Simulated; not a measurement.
# RuCO (singlet): wave-function methods side by side, def2-SVP

The task here is to estimate one member of a computed series from the others.

Computed with an electronic-structure code, Gaussian basis. Level: def2-SVP, core rule «outside noble gas», up to 6 orbitals frozen.

To be run: UHF; CCSD(T) on RHF; CCSD(T) on UHF; CISD; CCSDT(Q) on RHF; CASSCF and NEVPT2, 8 electrons in 8 orbitals.

7 further runs of the same task are left out: 3 that didn't finish, 4 set aside as unsound or not needed. Runs told in other sessions of the task aren't counted.

## What is computed

The geometry is a PBE0/def2-TZVP stationary point (not a proven minimum). No spin-orbit coupling is included. Elements past krypton take def2 core potentials.

3 atoms, charge 0, spin multiplicity 1.

Atoms are counted from 1 here; the program's logs count them from 0.

Bond lengths: Ru1–C2 1.760 Å, C2–O3 1.164 Å. Angles: Ru1–C2–O3 180.0°.

Set-up of the first run:

in.yaml reads:

```yaml
crystal:
  periodic: [false, false, false]
  atoms:
    - {symbol: Ru, position_ang: [0.000000, 0.000000, 1.561133]}
    - {symbol: C, position_ang: [0.000000, 0.000000, -0.198467]}
    - {symbol: O, position_ang: [0.000000, 0.000000, -1.362667]}
basis:
  gaussian: {orbitals: def2-SVP}
magnetization: {spin_polarized: true, initial_magnetization: 0}
hamiltonian: {xc: hf}
output: {orbitals: {seedname: orbitals}}
```

Run with:

```bash
$ dft run in.yaml --threads 1 --pin off --events-out ev --progress --plain --max-ram 2393MiB
```

Steps of the session up to this table: UHF; CCSD(T) on RHF; CCSD(T) on UHF; CISD; CCSDT(Q) on RHF; CASSCF and NEVPT2, 8 electrons in 8 orbitals.

One table of the session follows, with a row left open; its other results are not shown here.

```
   method  from RCCSDT(Q) (meV)
      UHF              +14012.6
     RMP2               +1200.8
     UMP2                 +90.2
    RCCSD               +1338.6
    UCCSD                +334.6
 RCCSD(T)                +410.5
 UCCSD(T)                -448.9
   RCCSDT                     ?
RCCSDT(Q)                     0
```

Q: Estimate the row for RCCSDT from the others.

As computed: from RCCSDT(Q) (meV): +195.5. In the column «from RCCSDT(Q) (meV)» it lies between UMP2 (+90.2) and UCCSD (+334.6).

Not comparable, so not listed: CISD (they don't share determinant, frozen orbitals or solution with the rows shown, or repeat one).

Left out of the table: CASSCF frontier, NEVPT2 frontier (the active space lost an orbital or holds another state than full CI finds).

Caveats from the session: The determinant of HF (⟨S²⟩ 1.01) is far from a pure spin state, so its energy mixes those of several spin states; that is harmless only where they are near-degenerate. The determinant of CCSD(T) (⟨S²⟩ 1.01) is far from a pure spin state, so its energy mixes those of several spin states; high orders of coupled cluster remove much of that, low ones don't. Left out of the table: RHF (another determinant or state than the rows shown). The program flags UCCSD(T) as in doubt, so read those rows with care; the flags are large orbital response, other amplitudes. Warnings: restricted reference is unstable; spin contamination; coupled cluster took another determinant than the lowest; large T1 diagnostic. Restricted and unrestricted rows rest on different reference determinants; a gap between their highest levels can come from leftover correlation error, from unlike frozen cores or from another state. Warnings in the runs' records: large orbital response, passed over end.

Run times: 6 timed runs behind this (inputs of 3 atoms) took 4.5 to 60 s of wall time each (median 22 s), on one thread of Intel Xeon 6975P-C. Of these: CCSD(T)/def2-SVP (2 runs), 8 to 60 s each; CCSDT(Q)/def2-SVP, 56 s. This isn't a like-for-like benchmark. The hosts were shared, so the times are rough. The program was a development build.
